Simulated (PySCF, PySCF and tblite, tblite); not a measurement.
# C13H4F3NS2Se: conformers and averaged spectra, part 2 of 4

PySCF and tblite. Atoms count from 0.

### 7 Shieldings, conformer 2: PBE0/6-31G*

Job settings and geometry (Å):

```
{"job": {"xc": "PBE0", "basis": "6-31G*", "kind": "nmr", "pop": false}, "charge": 0, "multiplicity": 1}
N     -6.178440     0.207449    -2.677075
C     -5.425502    -0.094441    -1.868673
C     -4.485044    -0.456194    -0.884917
C     -3.111209    -0.105070    -0.923638
C     -2.396730    -0.571318     0.144744
C     -1.005424    -0.398659     0.413344
C     -0.311135    -0.879148     1.498712
C      1.053685    -0.569979     1.527101
C      1.512907     0.173335     0.463351
C      2.851638     0.621325     0.246934
C      3.956196     0.413015     1.032832
C      5.117414     1.006231     0.503214
F      6.309713     0.929893     1.103390
C      4.899575     1.659999    -0.674510
F      5.788655     2.314423    -1.414033
S      3.247440     1.562802    -1.167795
Se     0.126370     0.561196    -0.743386
S     -3.413257    -1.473012     1.249554
C     -4.777480    -1.193076     0.234184
F     -5.963489    -1.678427     0.574219
H     -2.671962     0.474181    -1.719218
H     -0.792487    -1.454690     2.272006
H      1.697997    -0.891869     2.326040
H      3.958834    -0.138200     1.953549
```

The log of the run:

```text
coarse grid: 118216 points
cycle   1  E = -4047.9048521628  dE =  3.648e+00  |g| = 9.316e-01  |ddm| = 6.234e+00
cycle   2  E = -4047.4687676980  dE =  4.361e-01  |g| = 1.681e+00  |ddm| = 2.503e+00
cycle   3  E = -4048.0694454119  dE = -6.007e-01  |g| = 2.839e-01  |ddm| = 1.874e+00
cycle   4  E = -4048.0852724119  dE = -1.583e-02  |g| = 1.313e-01  |ddm| = 3.924e-01
cycle   5  E = -4048.0889820974  dE = -3.710e-03  |g| = 3.302e-02  |ddm| = 1.528e-01
cycle   6  E = -4048.0892241176  dE = -2.420e-04  |g| = 1.354e-02  |ddm| = 4.964e-02
cycle   7  E = -4048.0892666250  dE = -4.251e-05  |g| = 3.801e-03  |ddm| = 1.801e-02
cycle   8  E = -4048.0892702883  dE = -3.663e-06  |g| = 1.223e-03  |ddm| = 5.220e-03
final grid: 249568 points
cycle   9  E = -4048.0893975992  dE =  9.780e-07  |g| = 2.336e-03  |ddm| = 4.157e-03
cycle  10  E = -4048.0893924713  dE =  5.128e-06  |g| = 4.967e-03  |ddm| = 7.700e-03
cycle  11  E = -4048.0893989455  dE = -6.474e-06  |g| = 5.462e-04  |ddm| = 5.513e-03
cycle  12  E = -4048.0893990204  dE = -7.492e-08  |g| = 5.958e-05  |ddm| = 5.941e-04
cycle  13  E = -4048.0893990213  dE = -9.159e-10  |g| = 1.734e-05  |ddm| = 8.560e-05
converged SCF energy = -4048.0893990213

GIAO shielding tensors (ppm)
atom      isotropic    diamagn.    paramagn.     s11        s22        s33       span
  0 N      -15.143     342.152    -357.295   -170.197   -118.997    243.767    413.964
  1 C       94.780     253.950    -159.171     -6.196     -2.334    292.869    299.065
  2 C      103.773     257.419    -153.646     55.349    101.363    154.608     99.259
  3 C       80.944     265.327    -184.383     19.515     74.706    148.612    129.097
  4 C       68.473     259.980    -191.508      5.892     67.885    131.640    125.748
  5 C       55.572     264.449    -208.876     -0.864     45.199    122.382    123.246
  6 C       75.769     261.561    -185.792     15.564     65.378    146.366    130.802
  7 C       78.510     260.440    -181.930     17.973     63.263    154.296    136.323
  8 C       52.323     263.564    -211.241     -6.908     40.439    123.439    130.347
  9 C       75.134     258.425    -183.291      7.147     69.066    149.189    142.041
 10 C       90.976     258.977    -168.001     35.165     74.248    163.514    128.350
 11 C       59.685     259.761    -200.076     24.593     61.196     93.266     68.673
 12 F      338.373     457.050    -118.677    249.652    331.968    433.499    183.846
 13 C       48.551     272.244    -223.694     15.669     46.910     83.073     67.405
 14 F      336.043     457.793    -121.750    277.564    293.156    437.408    159.843
 15 S      408.147    1061.916    -653.769    296.342    438.705    489.394    193.052
 16 Se    1415.586    3006.295   -1590.708   1105.033   1503.452   1638.273    533.240
 17 S      380.218    1058.441    -678.222    285.160    418.766    436.728    151.568
 18 C       25.576     265.383    -239.807    -37.332     40.237     73.822    111.154
 19 F      292.851     453.158    -160.307    205.878    259.780    412.896    207.018
 20 H       25.807      37.228     -11.422     20.273     25.886     31.261     10.987
 21 H       25.593      31.336      -5.742     20.468     26.718     29.594      9.126
 22 H       25.422      32.508      -7.087     20.570     26.861     28.834      8.264
 23 H       25.695      31.530      -5.835     21.209     26.755     29.121      7.912
```

It took 2.5 min on 1 thread of Intel Xeon Platinum 8488C, shared host; peak memory 2.2 GiB.

In short: HOMO -5.87 eV, LUMO -2.35 eV; dipole 4.58 D.

### 8 Shieldings, conformer 3: PBE0/6-31G*

Job settings and geometry (Å):

```
{"job": {"xc": "PBE0", "basis": "6-31G*", "kind": "nmr", "pop": false}, "charge": 0, "multiplicity": 1}
N      6.929128    -0.086338     0.868712
C      5.922246    -0.081681     0.322860
C      4.670065    -0.074672    -0.321369
C      3.427554    -0.043046     0.363335
C      2.344973    -0.040972    -0.473501
C      0.957536    -0.012630    -0.129556
C      0.422311     0.019421     1.138050
C     -0.975928     0.042988     1.198515
C     -1.623224     0.030861    -0.014817
C     -3.031875     0.048921    -0.234930
C     -3.696972     0.036139    -1.432933
C     -5.095634     0.060531    -1.280864
F     -5.941935     0.053569    -2.315310
C     -5.489755     0.091663     0.025145
F     -6.733081     0.119444     0.494042
S     -4.145567     0.092066     1.110892
Se    -0.393909    -0.015155    -1.436021
S      2.835015    -0.078800    -2.151905
C      4.492244    -0.096386    -1.681027
F      5.443866    -0.128015    -2.603181
H      3.362500    -0.023042     1.435223
H      1.034565     0.025963     2.022664
H     -1.518761     0.068916     2.128610
H     -3.207096     0.010020    -2.391298
```

The log of the run:

```text
coarse grid: 118216 points
cycle   1  E = -4047.9047873239  dE =  3.648e+00  |g| = 9.317e-01  |ddm| = 6.239e+00
cycle   2  E = -4047.4610030031  dE =  4.438e-01  |g| = 1.686e+00  |ddm| = 2.515e+00
cycle   3  E = -4048.0698195710  dE = -6.088e-01  |g| = 2.805e-01  |ddm| = 1.891e+00
cycle   4  E = -4048.0855020638  dE = -1.568e-02  |g| = 1.284e-01  |ddm| = 3.851e-01
cycle   5  E = -4048.0889199674  dE = -3.418e-03  |g| = 3.611e-02  |ddm| = 1.532e-01
cycle   6  E = -4048.0892247785  dE = -3.048e-04  |g| = 1.483e-02  |ddm| = 5.703e-02
cycle   7  E = -4048.0892768038  dE = -5.203e-05  |g| = 3.681e-03  |ddm| = 1.911e-02
cycle   8  E = -4048.0892803073  dE = -3.504e-06  |g| = 1.178e-03  |ddm| = 5.214e-03
final grid: 249568 points
cycle   9  E = -4048.0893017501  dE =  8.100e-07  |g| = 2.200e-03  |ddm| = 3.876e-03
cycle  10  E = -4048.0892978248  dE =  3.925e-06  |g| = 4.491e-03  |ddm| = 6.766e-03
cycle  11  E = -4048.0893029162  dE = -5.091e-06  |g| = 4.777e-04  |ddm| = 4.744e-03
cycle  12  E = -4048.0893029721  dE = -5.592e-08  |g| = 6.401e-05  |ddm| = 5.163e-04
cycle  13  E = -4048.0893029732  dE = -1.060e-09  |g| = 1.691e-05  |ddm| = 8.856e-05
cycle  14  E = -4048.0893029733  dE = -7.458e-11  |g| = 7.613e-06  |ddm| = 2.714e-05
converged SCF energy = -4048.0893029733

GIAO shielding tensors (ppm)
atom      isotropic    diamagn.    paramagn.     s11        s22        s33       span
  0 N      -14.790     341.807    -356.596   -169.778   -119.176    244.585    414.363
  1 C       94.526     253.505    -158.980     -6.595     -2.708    292.880    299.475
  2 C      103.212     258.845    -155.633     54.707    101.451    153.478     98.771
  3 C       83.830     262.346    -178.516     22.848     71.013    157.629    134.782
  4 C       69.081     258.887    -189.806      3.998     70.639    132.605    128.606
  5 C       56.127     263.094    -206.968     -3.841     46.737    125.485    129.326
  6 C       77.040     262.032    -184.992     15.498     60.880    154.740    139.241
  7 C       78.217     261.119    -182.903     18.496     67.140    149.013    130.517
  8 C       52.056     263.811    -211.755     -4.420     39.817    120.771    125.191
  9 C       74.722     258.933    -184.210      9.203     66.329    148.636    139.433
 10 C       87.919     262.100    -174.181     31.551     77.869    154.336    122.785
 11 C       60.156     257.395    -197.238     24.966     60.936     94.567     69.602
 12 F      338.875     458.561    -119.686    250.020    330.019    436.586    186.566
 13 C       47.495     273.408    -225.913     12.322     47.516     82.648     70.326
 14 F      335.633     455.225    -119.592    276.673    293.087    437.138    160.465
 15 S      414.579    1059.875    -645.296    303.890    461.534    478.312    174.421
 16 Se    1411.078    3005.078   -1594.000   1105.880   1486.735   1640.620    534.739
 17 S      374.791    1059.858    -685.067    281.816    413.502    429.054    147.239
 18 C       26.835     265.774    -238.939    -33.405     39.354     74.554    107.959
 19 F      293.549     454.931    -161.381    205.833    261.847    412.967    207.134
 20 H       25.543      35.097      -9.553     20.775     26.453     29.402      8.627
 21 H       25.342      34.579      -9.238     20.541     26.773     28.710      8.169
 22 H       25.571      32.172      -6.600     20.299     26.823     29.591      9.292
 23 H       25.930      33.928      -7.998     20.684     26.258     30.850     10.166
```

Run time: 2.6 min. Hardware: 1 thread of Intel Xeon Platinum 8488C, shared host; peak memory 2 GiB.

This run: HOMO -5.87 eV, LUMO -2.36 eV; dipole 3.07 D.

### 9 Shieldings, conformer 4: PBE0/6-31G*

Job settings and geometry (Å):

```
{"job": {"xc": "PBE0", "basis": "6-31G*", "kind": "nmr", "pop": false}, "charge": 0, "multiplicity": 1}
N      7.003128    -0.151995    -0.268476
C      5.957445     0.204799     0.033350
C      4.660277     0.621654     0.389206
C      3.474398    -0.039081    -0.024106
C      2.331601     0.548681     0.445605
C      0.975139     0.151344     0.227004
C      0.542762    -0.925908    -0.514411
C     -0.844496    -1.097667    -0.572309
C     -1.587040    -0.166276     0.119633
C     -3.010774    -0.113357     0.222052
C     -3.935540    -0.960303    -0.333046
C     -5.258888    -0.599372    -0.017668
F     -6.321372    -1.284723    -0.452451
C     -5.341349     0.511636     0.770117
F     -6.441284     1.095811     1.233374
S     -3.781153     1.149180     1.147934
Se    -0.477277     1.093336     0.959182
S      2.691058     1.952852     1.424278
C      4.378745     1.710492     1.174048
F      5.257036     2.539054     1.720811
H      3.491042    -0.914780    -0.645707
H      1.223297    -1.591490    -1.015871
H     -1.299264    -1.903527    -1.120854
H     -3.699225    -1.810597    -0.943469
```

The log of the run:

```text
coarse grid: 118216 points
cycle   1  E = -4047.9011979624  dE =  3.652e+00  |g| = 9.363e-01  |ddm| = 6.213e+00
cycle   2  E = -4047.4396526867  dE =  4.615e-01  |g| = 1.706e+00  |ddm| = 2.537e+00
cycle   3  E = -4048.0685663319  dE = -6.289e-01  |g| = 2.748e-01  |ddm| = 1.917e+00
cycle   4  E = -4048.0835241898  dE = -1.496e-02  |g| = 1.306e-01  |ddm| = 3.804e-01
cycle   5  E = -4048.0869813043  dE = -3.457e-03  |g| = 3.792e-02  |ddm| = 1.582e-01
cycle   6  E = -4048.0873406788  dE = -3.594e-04  |g| = 1.554e-02  |ddm| = 6.138e-02
cycle   7  E = -4048.0873967988  dE = -5.612e-05  |g| = 3.147e-03  |ddm| = 1.892e-02
cycle   8  E = -4048.0873991148  dE = -2.316e-06  |g| = 1.364e-03  |ddm| = 4.885e-03
final grid: 249568 points
cycle   9  E = -4048.0875444049  dE =  1.403e-06  |g| = 2.738e-03  |ddm| = 4.640e-03
cycle  10  E = -4048.0875374762  dE =  6.929e-06  |g| = 5.818e-03  |ddm| = 8.941e-03
cycle  11  E = -4048.0875462826  dE = -8.806e-06  |g| = 5.015e-04  |ddm| = 6.291e-03
cycle  12  E = -4048.0875463470  dE = -6.448e-08  |g| = 7.254e-05  |ddm| = 5.756e-04
cycle  13  E = -4048.0875463485  dE = -1.416e-09  |g| = 1.387e-05  |ddm| = 9.647e-05
cycle  14  E = -4048.0875463485  dE = -5.184e-11  |g| = 6.878e-06  |ddm| = 2.211e-05
converged SCF energy = -4048.0875463485

GIAO shielding tensors (ppm)
atom      isotropic    diamagn.    paramagn.     s11        s22        s33       span
  0 N      -14.724     341.775    -356.499   -169.716   -119.038    244.581    414.297
  1 C       94.510     253.464    -158.954     -6.617     -2.723    292.869    299.486
  2 C      103.265     258.788    -155.522     54.768    101.573    153.454     98.686
  3 C       83.962     262.482    -178.520     22.934     71.288    157.664    134.729
  4 C       69.052     258.632    -189.580      3.986     70.399    132.773    128.787
  5 C       56.833     263.087    -206.254     -0.459     46.743    124.215    124.674
  6 C       76.444     262.631    -186.186     14.675     60.690    153.968    139.293
  7 C       77.680     261.796    -184.116     17.092     62.511    153.436    136.343
  8 C       52.857     263.348    -210.492     -4.006     40.762    121.815    125.821
  9 C       75.095     257.389    -182.294      7.069     68.931    149.284    142.215
 10 C       91.122     259.699    -168.577     35.286     74.514    163.566    128.280
 11 C       59.713     258.815    -199.102     24.556     61.360     93.223     68.667
 12 F      338.363     457.800    -119.437    249.610    332.026    433.455    183.845
 13 C       48.778     272.801    -224.023     15.752     47.519     83.064     67.312
 14 F      336.372     456.300    -119.928    278.047    293.728    437.342    159.295
 15 S      408.159    1060.486    -652.327    295.659    437.807    491.010    195.351
 16 Se    1410.741    3003.810   -1593.069   1116.570   1471.735   1643.919    527.349
 17 S      374.224    1059.476    -685.252    280.952    413.173    428.546    147.593
 18 C       26.868     265.673    -238.804    -33.535     39.605     74.535    108.070
 19 F      293.537     454.623    -161.085    205.865    261.861    412.887    207.023
 20 H       25.550      35.278      -9.728     20.775     26.460     29.414      8.639
 21 H       25.248      35.018      -9.770     20.438     26.578     28.729      8.292
 22 H       25.310      34.218      -8.908     20.419     26.657     28.855      8.436
 23 H       25.695      32.782      -7.087     21.202     26.759     29.125      7.924
```

Run time: 2.6 min. Hardware: 1 thread of Intel Xeon Platinum 8488C, shared host; peak memory 2.2 GiB.

In short: HOMO -5.85 eV, LUMO -2.36 eV; dipole 3.18 D.

### 10 Averages: properties at PBE0/6-31G*

Job settings and geometry (Å):

```
{"job": {"study": "conf", "smiles": "N#Cc1cc(-c2ccc(-c3cc(F)c(F)s3)[se]2)sc1F", "search": {"seed": 7838, "n_embed": 90, "ff_keep": 18, "window": 3.0, "nmax": 6, "temps": [150, 200, 250, 298.15, 400], "t_ref": 298.15, "order": 0.001}, "level": {"nmr": {"xc": "PBE0", "basis": "6-31G*"}}, "kind": "conf"}, "charge": 0, "multiplicity": 1}
N      6.433039     0.083680     1.805683
C      5.594844     0.061059     1.025598
C      4.549202     0.033325     0.082590
C      3.170789     0.031214     0.417655
C      2.343090     0.002561    -0.670249
C      0.916348    -0.006958    -0.687226
C      0.104051    -0.035140    -1.795233
C     -1.271416    -0.038808    -1.533237
C     -1.620025    -0.013898    -0.204154
C     -2.939668    -0.011534     0.334622
C     -3.312299     0.011127     1.653020
C     -4.709001     0.005408     1.824896
F     -5.296420     0.024786     3.025205
C     -5.392142    -0.021371     0.643930
F     -6.709899    -0.033759     0.471103
S     -4.332529    -0.040658    -0.720434
Se    -0.096650     0.018171     0.898497
S      3.253305    -0.023468    -2.166376
C      4.729334     0.005316    -1.276736
F      5.888209    -0.001349    -1.920818
H      2.810545     0.050958     1.433237
H      0.505566    -0.052803    -2.794840
H     -2.014672    -0.059158    -2.312575
H     -2.615337     0.031061     2.473397
```

The log of the run:

```text
conformer  sym    E(xTB)   E(DFT)   G(298.15 K)  weight  dipole/D
    1     Cs      0.000    0.000    0.000   0.7515    4.118
    2     Cs      1.450    1.161    1.068   0.1239    4.576
    3     Cs      1.433    1.229    1.157   0.1066    3.066
    4     Cs      2.855    2.337    2.211   0.0180    3.179

mean shielding (ppm) by class
class atoms           150 K      200 K      250 K   298.15 K      400 K
  0 N  0            -15.135    -15.124     -15.11    -15.096     -15.07
  1 C  1              94.76     94.753     94.744     94.736     94.719
  2 C  2            103.753    103.737    103.716    103.696    103.659
  3 C  3             80.985     81.075     81.188       81.3     81.509
  4 C  4             68.575     68.587     68.604      68.62     68.651
  5 C  5             54.879     54.945     55.026     55.104     55.249
  6 C  6             76.444     76.438     76.432     76.427     76.422
  7 C  7             78.995     78.952     78.899     78.847     78.752
  8 C  8             51.655     51.693      51.74     51.785     51.869
  9 C  9             74.792     74.803     74.815     74.827     74.849
 10 C  10             87.87     87.988     88.129     88.263     88.506
 11 C  11            60.134     60.118     60.099     60.081     60.049
 12 F  12           338.754    338.743     338.73    338.718    338.694
 13 C  13            47.435     47.479     47.532     47.583     47.677
 14 F  14           335.431     335.46    335.497    335.532    335.596
 15 S  15           414.488    414.253    413.974    413.708     413.23
 16 Se 16          1416.165   1415.982   1415.754   1415.532   1415.121
 17 S  17           380.052    379.889    379.682    379.475    379.084
 18 C  18            25.475     25.522      25.58     25.637     25.743
 19 F  19           292.515     292.56    292.614    292.666    292.759
 20 H  20            25.778     25.772     25.764     25.755      25.74
 21 H  21            25.679     25.665     25.648     25.631     25.599
 22 H  22            25.671     25.659     25.643     25.629     25.602
 23 H  23            25.891     25.885     25.877      25.87     25.857
```

Energies: PBE0/6-31G* with D3(BJ).

The conformers at 298 K:

| no. | group | mirror pair | ΔE xTB | ΔE DFT | ΔG | weight (%) | μ (D) | S17–C4–C5–Se16 (°) | Se16–C8–C9–S15 (°) | A, B, C (GHz) |
| --- | --- | --- | --- | --- | --- | --- | --- | --- | --- | --- |
| 1 | Cs | no | 0.00 | 0.00 | 0.00 | 75.2 | 4.12 | 180 | 180 | 0.81, 0.09, 0.08 |
| 2 | Cs | no | 1.45 | 1.16 | 1.07 | 12.4 | 4.58 | 180 | 0 | 0.83, 0.09, 0.08 |
| 3 | Cs | no | 1.43 | 1.23 | 1.16 | 10.7 | 3.07 | 0 | -180 | 0.91, 0.09, 0.08 |
| 4 | Cs | no | 2.85 | 2.34 | 2.21 | 1.8 | 3.18 | 0 | 0 | 0.95, 0.09, 0.08 |

Energies in kcal/mol. ΔG holds xTB vibrations and rotation, symmetry numbers and mirror pairs.

Weights (%) by temperature:

| no. | 150 K | 200 K | 250 K | 298 K | 400 K |
| --- | --- | --- | --- | --- | --- |
| 1 | 96.1 | 89.7 | 82.1 | 75.2 | 63.1 |
| 2 | 2.2 | 5.5 | 9.2 | 12.4 | 17.3 |
| 3 | 1.7 | 4.5 | 7.7 | 10.7 | 15.3 |
| 4 | 0.0 | 0.3 | 0.9 | 1.8 | 4.2 |

Other ways of weighting, at the same temperature:

| scheme | 1 | 2 | 3 | 4 | mean μ (D) |
| --- | --- | --- | --- | --- | --- |
| DFT free energy | 75 | 12 | 11 | 2 | 4.05 |
| DFT energy, symmetry counted | 78 | 11 | 10 | 2 | 4.05 |
| DFT energy alone | 78 | 11 | 10 | 2 | 4.05 |
| xTB energy, symmetry counted | 84 | 7 | 8 | 1 | 4.07 |
| xTB free energy | 83 | 8 | 8 | 1 | 4.06 |
| lowest conformer only | 100 | 0 | 0 | 0 | 4.12 |
| equal weights | 25 | 25 | 25 | 25 | 3.73 |
| conformers found from three starts alone | 0 | 0 | 86 | 14 | 3.08 |

Shifts against references run at the same level (1H TMS 32.41, 77Se Me2Se 1912, 15N NH3 261.4, 19F CFCl3 192.5, 13C TMS 196.4 ppm of shielding), by class of atoms, at 298 K:

| atoms | environment | no. 1 | no. 2 | no. 3 | average |
| --- | --- | --- | --- | --- | --- |
| C18 | aromatic carbon bearing fluorine | 170.9 | 170.8 | 169.6 | 170.8 |
| C13 | aromatic carbon bearing fluorine | 149.0 | 147.8 | 148.9 | 148.8 |
| C8 | substituted aromatic carbon | 144.8 | 144.1 | 144.3 | 144.6 |
| C5 | substituted aromatic carbon | 141.5 | 140.8 | 140.3 | 141.3 |
| C11 | aromatic carbon bearing fluorine | 136.2 | 136.7 | 136.2 | 136.3 |
| C4 | substituted aromatic carbon next to the ring sulfur | 127.8 | 127.9 | 127.3 | 127.8 |
| C9 | substituted aromatic carbon next to the ring sulfur | 121.6 | 121.3 | 121.7 | 121.6 |
| C6 | aromatic CH | 119.9 | 120.6 | 119.3 | 120.0 |
| C7 | aromatic CH | 117.4 | 117.9 | 118.2 | 117.5 |
| C3 | aromatic CH | 115.5 | 115.4 | 112.6 | 115.1 |
| C10 | aromatic CH | 108.6 | 105.4 | 108.5 | 108.1 |
| C1 | nitrile carbon | 101.6 | 101.6 | 101.9 | 101.7 |
| C2 | substituted aromatic carbon | 92.6 | 92.6 | 93.2 | 92.7 |
| H22 | hydrogen on an aromatic CH | 6.73 | 6.99 | 6.84 | 6.78 |
| H21 | hydrogen on an aromatic CH | 6.72 | 6.82 | 7.07 | 6.78 |
| H20 | hydrogen on an aromatic CH | 6.63 | 6.61 | 6.87 | 6.66 |
| H23 | hydrogen on an aromatic CH | 6.52 | 6.72 | 6.48 | 6.54 |
| N0 | nitrile nitrogen | 276.6 | 276.6 | 276.2 | 276.5 |
| F19 | aryl fluorine | -99.9 | -100.3 | -101.0 | -100.1 |
| F14 | aryl fluorine | -142.9 | -143.5 | -143.1 | -143.0 |
| F12 | aryl fluorine | -146.2 | -145.8 | -146.3 | -146.2 |
| S17 | aromatic ring sulfur | 380 (σ) | 380 (σ) | 375 (σ) | 379 (σ) |
| S15 | aromatic ring sulfur | 415 (σ) | 408 (σ) | 415 (σ) | 414 (σ) |
| Se16 | selenium bonded to 2 C, in a 5-membered ring | 495 | 496 | 501 | 496 |

Effective distances for nuclear Overhauser effects, ⟨r⁻⁶⟩^(−1/6) over all pairs of two classes (Å): H21···H22 2.56; H22···H23 3.29; H20···H21 3.34.

(Continued in part 3 of 4.)
